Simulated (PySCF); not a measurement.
**A diatomic session: HAt−**

What are the lowest state that PBE0 finds, the bond length, vibrational wavenumber and bond energy of HAt−, and how much do these hang on the method?

Method: H aug-cc-pVDZ, At aug-cc-pVDZ-PP with ECP60, scalar-relativistic core potentials; program: PySCF 2.14.0.

1 further run of the same task is left out (set aside as unsound or not needed).

## 1. Input

The job is set up so:

* atoms: H, At
* charge: -1
* basis: H aug-cc-pVDZ, At aug-cc-pVDZ-PP with ECP60
* Hamiltonian: scalar-relativistic core potentials
* basis functions: 41
* electrons treated: 27
* masses in u: 1.0078, 209.9871
* levels: PBE0, PBE, r²SCAN, M06, PW91, PBEsol, HSE06, HF, MP2, SCS-MP2, CCSD, CCSD(T)
* grid: 80 radial by 434 angular points
* occupations: held fixed by the projection of orbital angular momentum
* dissociation limit: H + At−, each in its ground configuration
* starting distance in angstrom: 1.845
* values of 2S to try: 1, 3

Started as:

```
$ OMP_NUM_THREADS=1 python dia.py task.json out
```

After the search, every level is run at each distance in turn; below they are sorted by level.

## 2. The PBE0 curve of the state that the search chose

State followed: ²Σ⁺ (doublet), unpaired electrons σ ↑. The scan is laid around 2.338 Å.

The SCF at the reference distance, 2.338 Å, printed:

```text
******** <class 'pyscf.dft.uks_symm.SymAdaptedUKS'> ********
method = SymAdaptedUKS
initial guess = minao
damping factor = 0
level_shift factor = 0
DIIS = <class 'pyscf.scf.diis.CDIIS'>
diis_start_cycle = 1
diis_space = 10
diis_damp = 0
SCF conv_tol = 1e-09
SCF conv_tol_grad = None
SCF max_cycles = 60
direct_scf = False
max_memory 909 MB (current use 277 MB)
number electrons alpha = 14  beta = 13
XC library pyscf.dft.libxc version 7.0.0
    S. Lehtola, C. Steigemann, M. J.T. Oliveira, and M. A.L. Marques.,  SoftwareX 7, 1–5 (2018)
XC functionals = PBE0
    C. Adamo and V. Barone.,  J. Chem. Phys. 110, 6158 (1999)
    M. Ernzerhof and G. E. Scuseria.,  J. Chem. Phys. 110, 5029 (1999)
small_rho_cutoff = 0
Overwritten attributes  get_k get_jk get_occ get_j get_hcore  of <class 'pyscf.dft.uks_symm.SymAdaptedUKS'>
<class 'pyscf.dft.uks_symm.SymAdaptedUKS'> does not have attributes  refdm
Set gradient conv threshold to 3.16228e-05
init E= -263.098198943762
cycle= 1 E= -263.098825994919  delta_E= -0.000627  |g|= 0.000802  |ddm|= 0.0229
cycle= 2 E= -263.098826479166  delta_E= -4.84e-07  |g|= 0.00074  |ddm|= 0.00545
cycle= 3 E= -263.09882696808  delta_E= -4.89e-07  |g|= 0.000144  |ddm|= 0.00226
cycle= 4 E= -263.098827012726  delta_E= -4.46e-08  |g|= 6.67e-05  |ddm|= 0.000881
cycle= 5 E= -263.098827024635  delta_E= -1.19e-08  |g|= 3.16e-05  |ddm|= 0.000505
cycle= 6 E= -263.098827026336  delta_E= -1.7e-09  |g|= 7.35e-06  |ddm|= 0.00016
cycle= 7 E= -263.098827026521  delta_E= -1.84e-10  |g|= 1.19e-06  |ddm|= 6.34e-05
Extra cycle  E= -263.098827026523  delta_E= -1.76e-12  |g|= 7.61e-07  |ddm|= 6.5e-06
converged SCF energy = -263.098827026523  <S^2> = 0.7589333  2S+1 = 2.0089134
```

Points of the scan, energies from the lowest:

```csv
R (Å),E (eV),μ (D),Mulliken charge of H (e),Mayer bond order,⟨S²⟩,HOMO (eV),LUMO (eV)
2.0107,0.0915,2.27,-0.70,0.17,0.76,0.93,3.24
2.1042,0.0421,2.37,-0.58,0.23,0.76,0.69,3.19
2.1977,0.0134,2.44,-0.49,0.26,0.76,0.43,3.11
2.2679,0.0029,2.47,-0.44,0.28,0.76,0.24,3.04
2.3380,0.0000,2.48,-0.39,0.28,0.76,0.04,2.95
2.4081,0.0031,2.48,-0.35,0.28,0.76,-0.14,2.86
2.5017,0.0143,2.45,-0.31,0.28,0.76,-0.37,2.74
2.6186,0.0359,2.39,-0.26,0.27,0.76,-0.62,2.59
2.7588,0.0677,2.27,-0.22,0.25,0.76,-0.86,2.41
2.9459,0.1126,2.07,-0.17,0.22,0.76,-1.07,2.19
```

Constants from the curve: Re = 2.334 Å, ωe = 579 cm⁻¹, ωexe = 27.9 cm⁻¹, αe = 0.160 cm⁻¹, Be = 3.084 cm⁻¹, De = 0.298 eV, μ = 2.48 D.

Orbitals nearest the gap at 2.338 Å:

```csv
spin,orbital,ε (eV),filled,made of
β,δ,-35.36,yes,At d 100 %
α,σ,-14.73,yes,At s 99 %
β,σ,-14.48,yes,At s 99 %
α,σ,-3.89,yes,"H s 60 %, At p 41 %"
β,σ,-2.39,yes,"At p 72 %, H s 26 %"
α,π,-1.61,yes,At p 100 %
α,π,-1.61,yes,At p 100 %
β,π,-1.51,yes,At p 100 %
β,π,-1.51,yes,At p 100 %
α,σ,0.04,yes,"At p 52 %, H s 47 %"
β,σ,2.95,no,"diffuse, shares unclear"
α,σ,4.18,no,"diffuse, shares unclear"
α,σ,4.69,no,"At p 60 %, At s 26 %, H s 16 %"
β,σ,4.97,no,"At p 78 %, At s 18 %"
```

Polarisability there: 131.5 bohr³ along the bond, 66.4 across it.

## 3. Fields at the reference distance

The fields below are evaluated on a grid from the run's orbitals.

Frontier orbitals at PBE0 (alpha spin), with the share of their density that lies nearest to each atom:

```csv
orbital,energy (eV),lies on
HOMO-1,-1.61,At2 96 %
HOMO,0.04,At2 59 %; H1 41 %
LUMO,4.18,H1 69 %; At2 31 %
```

ELF in a plane through or near 2 of the atoms.

Ten even steps from '0' (0.00) to '9' (1.00):
```
0000000000000012233322110000
0000000000000123444443221100
0000112210001234566554432210
0002456542001345677766544321
0013677763111346777776554321
0136899997412456777777665432
0268999999842456544566665543
0379999999963454344345666543
1489999999984453576634666553
1589999999984443630644666554
1589999999984443630644666554
1489999999984453577634666553
0379999999963454344445666543
0268999999842466544566665543
0136899997412456777777665432
0013677763111346777776554321
0002456542001345677766544321
0000112210001234566554432210
0000000000000123444443221100
0000000000000012233322110000
```
The map spans 7.5 Å across and 5.2 Å up, centred on the molecule. Atoms in the plane (x, y in Å): H1 (-1.2, 0.0), At2 (1.2, 0.0).

On the surface of density 0.002 e/bohr³ the electrostatic potential runs from -5.41 to -4.90 V.

The spin density lies nearest to H1 64 %; At2 36 %.

Core electrons inside the core potentials are missing from the density.

## 4. PBE (GGA)

Output of the SCF at 2.338 Å:

```text
[... 13 set-up lines left out, the same as in an earlier log ...]
max_memory 909 MB (current use 291 MB)
[... 3 set-up lines left out, the same as in an earlier log ...]
XC functionals = PBE
    J. P. Perdew, K. Burke, and M. Ernzerhof.,  Phys. Rev. Lett. 77, 3865 (1996)
    J. P. Perdew, K. Burke, and M. Ernzerhof.,  Phys. Rev. Lett. 78, 1396 (1997)
    J. P. Perdew, K. Burke, and M. Ernzerhof.,  Phys. Rev. Lett. 77, 3865 (1996)
    J. P. Perdew, K. Burke, and M. Ernzerhof.,  Phys. Rev. Lett. 78, 1396 (1997)
[... 2 set-up lines left out, the same as in an earlier log ...]
init E= -263.110566785538
cycle= 1 E= -263.111531057885  delta_E= -0.000964  |g|= 0.0149  |ddm|= 0.269
cycle= 2 E= -263.111312658707  delta_E= 0.000218  |g|= 0.023  |ddm|= 0.129
cycle= 3 E= -263.111744308033  delta_E= -0.000432  |g|= 0.002  |ddm|= 0.0714
cycle= 4 E= -263.11174828399  delta_E= -3.98e-06  |g|= 0.00105  |ddm|= 0.0124
cycle= 5 E= -263.111749748289  delta_E= -1.46e-06  |g|= 0.000419  |ddm|= 0.00338
cycle= 6 E= -263.111749953277  delta_E= -2.05e-07  |g|= 4.48e-05  |ddm|= 0.00184
cycle= 7 E= -263.111749956083  delta_E= -2.81e-09  |g|= 7.31e-06  |ddm|= 0.000229
cycle= 8 E= -263.111749956158  delta_E= -7.51e-11  |g|= 7.3e-07  |ddm|= 2.96e-05
Extra cycle  E= -263.111749956158  delta_E= 1.71e-13  |g|= 9.31e-07  |ddm|= 5.9e-06
converged SCF energy = -263.111749956158  <S^2> = 0.75536937  2S+1 = 2.0053622
```

Re = 2.272 Å, ωe = 596 cm⁻¹, ωexe = 22.0 cm⁻¹, αe = 0.166 cm⁻¹, Be = 3.255 cm⁻¹, De = 0.412 eV, μ = 2.59 D.

## 5. r²SCAN (meta-GGA)

Log of the SCF at 2.338 Å:

```text
[... 17 set-up lines left out, the same as in an earlier log ...]
XC functionals = R2SCAN
    J. W. Furness, A. D. Kaplan, J. Ning, J. P. Perdew, and J. Sun.,  J. Phys. Chem. Lett. 11, 8208-8215 (2020)
    J. W. Furness, A. D. Kaplan, J. Ning, J. P. Perdew, and J. Sun.,  J. Phys. Chem. Lett. 11, 9248-9248 (2020)
    J. W. Furness, A. D. Kaplan, J. Ning, J. P. Perdew, and J. Sun.,  J. Phys. Chem. Lett. 11, 8208-8215 (2020)
    J. W. Furness, A. D. Kaplan, J. Ning, J. P. Perdew, and J. Sun.,  J. Phys. Chem. Lett. 11, 9248-9248 (2020)
[... 2 set-up lines left out, the same as in an earlier log ...]
init E= -263.211146914704
cycle= 1 E= -263.211396659302  delta_E= -0.00025  |g|= 0.00623  |ddm|= 0.0753
cycle= 2 E= -263.211399512994  delta_E= -2.85e-06  |g|= 0.00634  |ddm|= 0.0321
cycle= 3 E= -263.211426359552  delta_E= -2.68e-05  |g|= 0.00101  |ddm|= 0.0182
cycle= 4 E= -263.211427599989  delta_E= -1.24e-06  |g|= 0.000621  |ddm|= 0.00507
cycle= 5 E= -263.211428013506  delta_E= -4.14e-07  |g|= 0.000167  |ddm|= 0.00224
cycle= 6 E= -263.211428044831  delta_E= -3.13e-08  |g|= 2.48e-05  |ddm|= 0.000658
cycle= 7 E= -263.211428046338  delta_E= -1.51e-09  |g|= 5.43e-06  |ddm|= 0.000237
cycle= 8 E= -263.21142804641  delta_E= -7.17e-11  |g|= 1.52e-06  |ddm|= 2.84e-05
Extra cycle  E= -263.211428046411  delta_E= -1.65e-12  |g|= 1.59e-06  |ddm|= 1.05e-05
converged SCF energy = -263.211428046411  <S^2> = 0.76283183  2S+1 = 2.0127909
```

Re = 2.389 Å, ωe = 562 cm⁻¹, ωexe = 24.8 cm⁻¹, αe = 0.142 cm⁻¹, Be = 2.945 cm⁻¹, De = 0.442 eV, μ = 2.39 D.

## 6. M06

Output of the SCF at 2.338 Å:

```text
[... 13 set-up lines left out, the same as in an earlier log ...]
max_memory 909 MB (current use 299 MB)
[... 3 set-up lines left out, the same as in an earlier log ...]
XC functionals = M06
    Y. Zhao and D. G. Truhlar.,  Theor. Chem. Acc. 120, 215 (2008)
    Y. Zhao and D. G. Truhlar.,  Theor. Chem. Acc. 120, 215 (2008)
[... 2 set-up lines left out, the same as in an earlier log ...]
init E= -263.084196378572
cycle= 1 E= -263.087334093755  delta_E= -0.00314  |g|= 0.0375  |ddm|= 0.366
cycle= 2 E= -263.087066434846  delta_E= 0.000268  |g|= 0.0443  |ddm|= 0.268
cycle= 3 E= -263.088579446743  delta_E= -0.00151  |g|= 0.00256  |ddm|= 0.128
cycle= 4 E= -263.088588189202  delta_E= -8.74e-06  |g|= 0.00169  |ddm|= 0.0109
cycle= 5 E= -263.088591534982  delta_E= -3.35e-06  |g|= 0.000916  |ddm|= 0.00576
cycle= 6 E= -263.088593007108  delta_E= -1.47e-06  |g|= 0.000112  |ddm|= 0.00519
cycle= 7 E= -263.088593054471  delta_E= -4.74e-08  |g|= 3.89e-05  |ddm|= 0.000959
cycle= 8 E= -263.088593058216  delta_E= -3.75e-09  |g|= 7.59e-06  |ddm|= 0.000403
cycle= 9 E= -263.088593058341  delta_E= -1.25e-10  |g|= 5.32e-07  |ddm|= 5.97e-05
Extra cycle  E= -263.088593058342  delta_E= -9.09e-13  |g|= 2.53e-07  |ddm|= 5.82e-06
converged SCF energy = -263.088593058342  <S^2> = 0.75503915  2S+1 = 2.0050328
```

Re = 2.357 Å, ωe = 576 cm⁻¹, Be = 3.026 cm⁻¹, De = 0.344 eV, μ = 2.75 D.

## 7. PW91 (GGA)

Log of the SCF at 2.338 Å:

```text
[... 17 set-up lines left out, the same as in an earlier log ...]
XC functionals = PW91,PW91
    J. P. Perdew. In P. Ziesche and H. Eschrig, editors, Proceedings of the 75. WE-Heraeus-Seminar and 21st Annual International Symposium on Electronic Structure of Solids, 11. Berlin, 1991. Akademie Verlag.
    J. P. Perdew, J. A. Chevary, S. H. Vosko, K. A. Jackson, M. R. Pederson, D. J. Singh, and C. Fiolhais.,  Phys. Rev. B 46, 6671 (1992)
    J. P. Perdew, J. A. Chevary, S. H. Vosko, K. A. Jackson, M. R. Pederson, D. J. Singh, and C. Fiolhais.,  Phys. Rev. B 48, 4978 (1993)
    J. P. Perdew. In P. Ziesche and H. Eschrig, editors, Proceedings of the 75. WE-Heraeus-Seminar and 21st Annual International Symposium on Electronic Structure of Solids, 11. Berlin, 1991. Akademie Verlag.
    J. P. Perdew, J. A. Chevary, S. H. Vosko, K. A. Jackson, M. R. Pederson, D. J. Singh, and C. Fiolhais.,  Phys. Rev. B 46, 6671 (1992)
    J. P. Perdew, J. A. Chevary, S. H. Vosko, K. A. Jackson, M. R. Pederson, D. J. Singh, and C. Fiolhais.,  Phys. Rev. B 48, 4978 (1993)
[... 2 set-up lines left out, the same as in an earlier log ...]
init E= -263.211317856194
cycle= 1 E= -263.212349825414  delta_E= -0.00103  |g|= 0.0117  |ddm|= 0.262
cycle= 2 E= -263.212191055172  delta_E= 0.000159  |g|= 0.019  |ddm|= 0.114
cycle= 3 E= -263.212508558224  delta_E= -0.000318  |g|= 0.00161  |ddm|= 0.0581
cycle= 4 E= -263.212510888554  delta_E= -2.33e-06  |g|= 0.00118  |ddm|= 0.013
cycle= 5 E= -263.212512422065  delta_E= -1.53e-06  |g|= 0.000478  |ddm|= 0.00364
cycle= 6 E= -263.212512694022  delta_E= -2.72e-07  |g|= 3.89e-05  |ddm|= 0.00195
cycle= 7 E= -263.212512695928  delta_E= -1.91e-09  |g|= 9.39e-06  |ddm|= 0.000212
cycle= 8 E= -263.212512696079  delta_E= -1.51e-10  |g|= 1.27e-06  |ddm|= 6.46e-05
Extra cycle  E= -263.212512696078  delta_E= 1.25e-12  |g|= 1.78e-06  |ddm|= 1.58e-05
converged SCF energy = -263.212512696078  <S^2> = 0.75566306  2S+1 = 2.0056551
```

Re = 2.280 Å, ωe = 602 cm⁻¹, ωexe = 22.4 cm⁻¹, αe = 0.158 cm⁻¹, Be = 3.232 cm⁻¹, De = 0.417 eV, μ = 2.59 D.

## 8. PBEsol (GGA)

The SCF at the reference distance, 2.338 Å, printed:

```text
[... 17 set-up lines left out, the same as in an earlier log ...]
XC functionals = PBEsol
    J. P. Perdew, A. Ruzsinszky, G. I. Csonka, O. A. Vydrov, G. E. Scuseria, L. A. Constantin, X. Zhou, and K. Burke.,  Phys. Rev. Lett. 100, 136406 (2008)
    J. P. Perdew, A. Ruzsinszky, G. I. Csonka, O. A. Vydrov, G. E. Scuseria, L. A. Constantin, X. Zhou, and K. Burke.,  Phys. Rev. Lett. 100, 136406 (2008)
[... 2 set-up lines left out, the same as in an earlier log ...]
init E= -262.860743869864
cycle= 1 E= -262.861972331617  delta_E= -0.00123  |g|= 0.0173  |ddm|= 0.248
cycle= 2 E= -262.861913471326  delta_E= 5.89e-05  |g|= 0.0195  |ddm|= 0.132
cycle= 3 E= -262.862183622287  delta_E= -0.00027  |g|= 0.00196  |ddm|= 0.0768
cycle= 4 E= -262.862187044113  delta_E= -3.42e-06  |g|= 0.00069  |ddm|= 0.00806
cycle= 5 E= -262.862187530642  delta_E= -4.87e-07  |g|= 0.000702  |ddm|= 0.00363
cycle= 6 E= -262.862188050535  delta_E= -5.2e-07  |g|= 5.29e-05  |ddm|= 0.0021
cycle= 7 E= -262.862188054517  delta_E= -3.98e-09  |g|= 8.41e-06  |ddm|= 0.000396
cycle= 8 E= -262.862188054603  delta_E= -8.58e-11  |g|= 1.12e-06  |ddm|= 4.31e-05
Extra cycle  E= -262.862188054601  delta_E= 1.88e-12  |g|= 1.96e-06  |ddm|= 1.08e-05
converged SCF energy = -262.862188054601  <S^2> = 0.75491382  2S+1 = 2.0049078
```

Re = 2.223 Å, ωe = 639 cm⁻¹, ωexe = 19.3 cm⁻¹, αe = 0.153 cm⁻¹, Be = 3.402 cm⁻¹, De = 0.50 eV, μ = 2.54 D.

## 9. HSE06

Log of the SCF at 2.338 Å:

```text
[... 17 set-up lines left out, the same as in an earlier log ...]
XC functionals = HSE06
    J. Heyd, G. E. Scuseria, and M. Ernzerhof.,  J. Chem. Phys. 118, 8207 (2003)
    J. Heyd, G. E. Scuseria, and M. Ernzerhof.,  J. Chem. Phys. 124, 219906 (2006)
    A. V. Krukau, O. A. Vydrov, A. F. Izmaylov, and G. E. Scuseria.,  J. Chem. Phys. 125, 224106 (2006)
[... 2 set-up lines left out, the same as in an earlier log ...]
init E= -263.096271348532
cycle= 1 E= -263.0963005653  delta_E= -2.92e-05  |g|= 0.0055  |ddm|= 0.053
cycle= 2 E= -263.096292069472  delta_E= 8.5e-06  |g|= 0.00692  |ddm|= 0.0397
cycle= 3 E= -263.096327185233  delta_E= -3.51e-05  |g|= 0.000414  |ddm|= 0.0197
cycle= 4 E= -263.096327320781  delta_E= -1.36e-07  |g|= 0.00019  |ddm|= 0.00171
cycle= 5 E= -263.096327357953  delta_E= -3.72e-08  |g|= 1.66e-05  |ddm|= 0.000405
cycle= 6 E= -263.096327358315  delta_E= -3.62e-10  |g|= 1.6e-06  |ddm|= 7.08e-05
Extra cycle  E= -263.096327358322  delta_E= -6.99e-12  |g|= 1.04e-06  |ddm|= 9.52e-06
converged SCF energy = -263.096327358322  <S^2> = 0.75871107  2S+1 = 2.0086922
```

Re = 2.342 Å, ωe = 569 cm⁻¹, ωexe = 26.4 cm⁻¹, αe = 0.155 cm⁻¹, Be = 3.064 cm⁻¹, De = 0.302 eV, μ = 2.46 D.

## 10. UHF (mean field)

Log of the SCF at 2.338 Å:

```text
******** <class 'pyscf.scf.uhf_symm.SymAdaptedUHF'> ********
method = SymAdaptedUHF
[... 13 set-up lines left out, the same as in an earlier log ...]
Overwritten attributes  get_k get_jk get_occ get_j get_hcore  of <class 'pyscf.scf.uhf_symm.SymAdaptedUHF'>
<class 'pyscf.scf.uhf_symm.SymAdaptedUHF'> does not have attributes  refdm
[... 1 set-up line left out, the same as in an earlier log ...]
init E= -261.918900779001
cycle= 1 E= -261.925154697631  delta_E= -0.00625  |g|= 0.0244  |ddm|= 0.286
cycle= 2 E= -261.926169665744  delta_E= -0.00101  |g|= 0.0126  |ddm|= 0.096
cycle= 3 E= -261.926623169716  delta_E= -0.000454  |g|= 0.00739  |ddm|= 0.0693
cycle= 4 E= -261.926843391398  delta_E= -0.00022  |g|= 0.00447  |ddm|= 0.0473
cycle= 5 E= -261.926964635674  delta_E= -0.000121  |g|= 0.00125  |ddm|= 0.0502
cycle= 6 E= -261.926972605938  delta_E= -7.97e-06  |g|= 0.000296  |ddm|= 0.0118
cycle= 7 E= -261.9269729364  delta_E= -3.3e-07  |g|= 0.000107  |ddm|= 0.00244
cycle= 8 E= -261.926972976399  delta_E= -4e-08  |g|= 3.7e-05  |ddm|= 0.000927
cycle= 9 E= -261.92697298161  delta_E= -5.21e-09  |g|= 7.39e-06  |ddm|= 0.000429
cycle= 10 E= -261.926972981819  delta_E= -2.09e-10  |g|= 2.26e-06  |ddm|= 7.64e-05
Extra cycle  E= -261.926972981829  delta_E= -1.03e-11  |g|= 1.18e-06  |ddm|= 9.15e-06
converged SCF energy = -261.926972981829  <S^2> = 0.77362626  2S+1 = 2.0234883
```

No constants are quoted: no minimum is bracketed among the points kept. 0.89 s of CPU time for 12 points, integrals apart.

## 11. Adding correlation

Reference: UHF; core orbitals frozen: 4; virtual orbitals above 20 hartree dropped in coupled cluster: 1. MP2 keeps all virtuals, so it differs from the MP2 energy in the coupled-cluster log.

Output of the coupled-cluster run at 2.338 Å:

```text
******** <class 'pyscf.cc.uccsd.UCCSD'> ********
CC2 = 0
CCSD nocc = (np.int64(10), np.int64(9)), nmo = (36, 36)
frozen orbitals [[0, 1, 2, 3, 40], [0, 1, 2, 3, 40]]
max_cycle = 80
direct = 0
conv_tol = 1e-07
conv_tol_normt = 1e-05
diis_space = 8
diis_start_cycle = 0
diis_start_energy_diff = 1e+09
max_memory 909 MB (current use 355 MB)
Init t2, MP2 energy = -0.135379691149212
Init E_corr(UCCSD) = -0.135379691151438
cycle = 1  E_corr(UCCSD) = -0.140825372720294  dE = -0.00544568157  norm(t1,t2) = 0.0587607
cycle = 2  E_corr(UCCSD) = -0.14394315589262  dE = -0.00311778317  norm(t1,t2) = 0.0270818
cycle = 3  E_corr(UCCSD) = -0.145934787900088  dE = -0.00199163201  norm(t1,t2) = 0.0196217
cycle = 4  E_corr(UCCSD) = -0.146715990488259  dE = -0.000781202588  norm(t1,t2) = 0.0100616
cycle = 5  E_corr(UCCSD) = -0.146826223180776  dE = -0.000110232693  norm(t1,t2) = 0.00562298
cycle = 6  E_corr(UCCSD) = -0.146887044592107  dE = -6.08214113e-05  norm(t1,t2) = 0.00126789
cycle = 7  E_corr(UCCSD) = -0.146902054494653  dE = -1.50099025e-05  norm(t1,t2) = 0.000555485
cycle = 8  E_corr(UCCSD) = -0.146893510404889  dE = 8.54408976e-06  norm(t1,t2) = 0.000253693
cycle = 9  E_corr(UCCSD) = -0.146893438261452  dE = 7.21434364e-08  norm(t1,t2) = 9.54018e-05
cycle = 10  E_corr(UCCSD) = -0.146893630065978  dE = -1.91804526e-07  norm(t1,t2) = 3.60267e-05
cycle = 11  E_corr(UCCSD) = -0.146893805434964  dE = -1.75368987e-07  norm(t1,t2) = 1.57691e-05
cycle = 12  E_corr(UCCSD) = -0.146893856436006  dE = -5.10010415e-08  norm(t1,t2) = 7.52999e-06
UCCSD converged
E(UCCSD) = -262.0738668382649  E_corr = -0.1468938564360059
UCCSD(T) correction = -0.00412229080797947
```

Correlation energy (eV) along the bond:

```csv
R (Å),MP2,SCS-MP2,CCSD,CCSD(T),T1
2.011,-3.859,-3.597,n/a,n/a,n/a
2.104,-3.800,-3.539,-4.127,-4.244,0.021
2.198,-3.749,-3.487,-4.072,-4.187,0.020
2.268,-3.716,-3.452,-4.034,-4.147,0.020
2.338,-3.686,-3.420,-3.997,-4.109,0.020
2.408,-3.658,-3.391,-3.962,-4.074,0.020
2.502,-3.626,-3.355,-3.919,-4.028,0.020
2.619,-3.590,-3.317,-3.868,-3.976,0.020
2.759,-3.555,-3.279,-3.814,-3.920,0.020
2.946,-3.517,-3.240,n/a,n/a,n/a
```

UHF-MP2: No constants are quoted: fits of two degrees disagree.

UHF-SCS-MP2: Re = 2.596 Å, ωe = 303 cm⁻¹, ωexe = 60.7 cm⁻¹, αe = 0.467 cm⁻¹, Be = 2.493 cm⁻¹, De = 0.078 eV.

UHF-CCSD: Re = 2.431 Å, ωe = 499 cm⁻¹, ωexe = 36.3 cm⁻¹, αe = 0.204 cm⁻¹, Be = 2.845 cm⁻¹, De = 0.200 eV.

UHF-CCSD(T): Re = 2.414 Å, ωe = 512 cm⁻¹, ωexe = 32.3 cm⁻¹, αe = 0.182 cm⁻¹, Be = 2.884 cm⁻¹, De = 0.225 eV.

## 12. All curves

Energy (eV) from each level's lowest point:

```csv
R (Å),UHF,UHF-MP2,UHF-SCS-MP2,UHF-CCSD,UHF-CCSD(T),PBE,PBEsol,PW91,r²SCAN,PBE0,M06,HSE06
2.011,0.498,0.163,0.152,n/a,n/a,0.061,0.042,0.066,0.121,0.091,0.088,0.093
2.104,0.383,0.107,0.096,0.071,0.065,0.022,0.012,0.025,0.063,0.042,0.044,0.043
2.198,0.290,0.065,0.055,0.033,0.029,0.004,0.000,0.005,0.026,0.013,0.017,0.015
2.268,0.233,0.042,0.033,0.015,0.012,0.000,0.001,0.000,0.010,0.003,0.005,0.004
2.338,0.186,0.025,0.018,0.004,0.003,0.003,0.008,0.002,0.001,0.000,0.000,0.000
2.408,0.147,0.013,0.008,0.000,0.000,0.010,0.021,0.009,0.000,0.003,0.001,0.002
2.502,0.106,0.004,0.002,0.002,0.003,0.027,0.043,0.026,0.006,0.014,0.011,0.013
2.619,0.066,0.000,0.000,0.012,0.016,0.053,0.077,0.053,0.024,0.036,0.032,0.033
2.759,0.031,0.001,0.003,0.032,0.037,0.090,0.122,0.090,0.053,0.068,0.065,0.064
2.946,0.000,0.007,0.011,n/a,n/a,0.141,0.183,0.142,0.098,0.113,0.115,0.109
```

The whole job (state search and all levels along the bond) took 1.6 min on 1 thread of Arm Neoverse V1 (shared host), peak memory 0.49 GiB.

## 13. What came out

Lowest PBE0 solution found, without spin–orbit coupling: ²Σ⁺ (doublet), unpaired electrons σ ↑.

```csv
level,Re (Å),ωe (cm⁻¹),De (eV),μ (D)
UHF-SCS-MP2,2.596,303,0.078,n/a
UHF-CCSD,2.431,499,0.200,n/a
UHF-CCSD(T),2.414,512,0.225,n/a
PBE,2.272,596,0.412,2.59
PBEsol,2.223,639,0.50,2.54
PW91,2.280,602,0.417,2.59
r²SCAN,2.389,562,0.442,2.39
PBE0,2.334,579,0.298,2.48
M06,2.357,576,0.344,2.75
HSE06,2.342,569,0.302,2.46
```

De is counted to H + At− in their ground configurations. A positive dipole points from H to At; in an ion it is taken about the centre of mass and does not tell which atom is negative. No constants: UHF (no minimum is bracketed among the points kept); UHF-MP2 (fits of two degrees disagree).

Time per point (s) on 1 thread of Arm Neoverse V1, shared host (CPU time, shared integrals of 0.094 s apart; correlated levels include their reference; CCSD comes with the CCSD(T) run); the times are rough: UHF-SCS-MP2 0.13, UHF-CCSD(T) 3.9, PBE 0.45, PBEsol 0.32, PW91 0.34, r²SCAN 0.67, PBE0 0.66, M06 0.73, HSE06 0.69.

What this shows: Bond lengths run from 2.223 Å (PBEsol) to 2.596 Å (UHF-SCS-MP2). CCSD(T) can't serve as the judge here: for a weak bond in this basis it is far from its limit. Among the levels with a De in the table, it runs from 0.078 eV (UHF-SCS-MP2) to 0.50 eV (PBEsol).

Correlated steps freeze 4 core orbitals. Spin–orbit coupling is left out. With some functionals the highest level of the anion is positive, from self-interaction error or because the anion is truly unbound there; the finite basis then holds the extra electron, and no neutral molecule was run to test the binding. With spin–orbit coupling the term label itself may not hold.
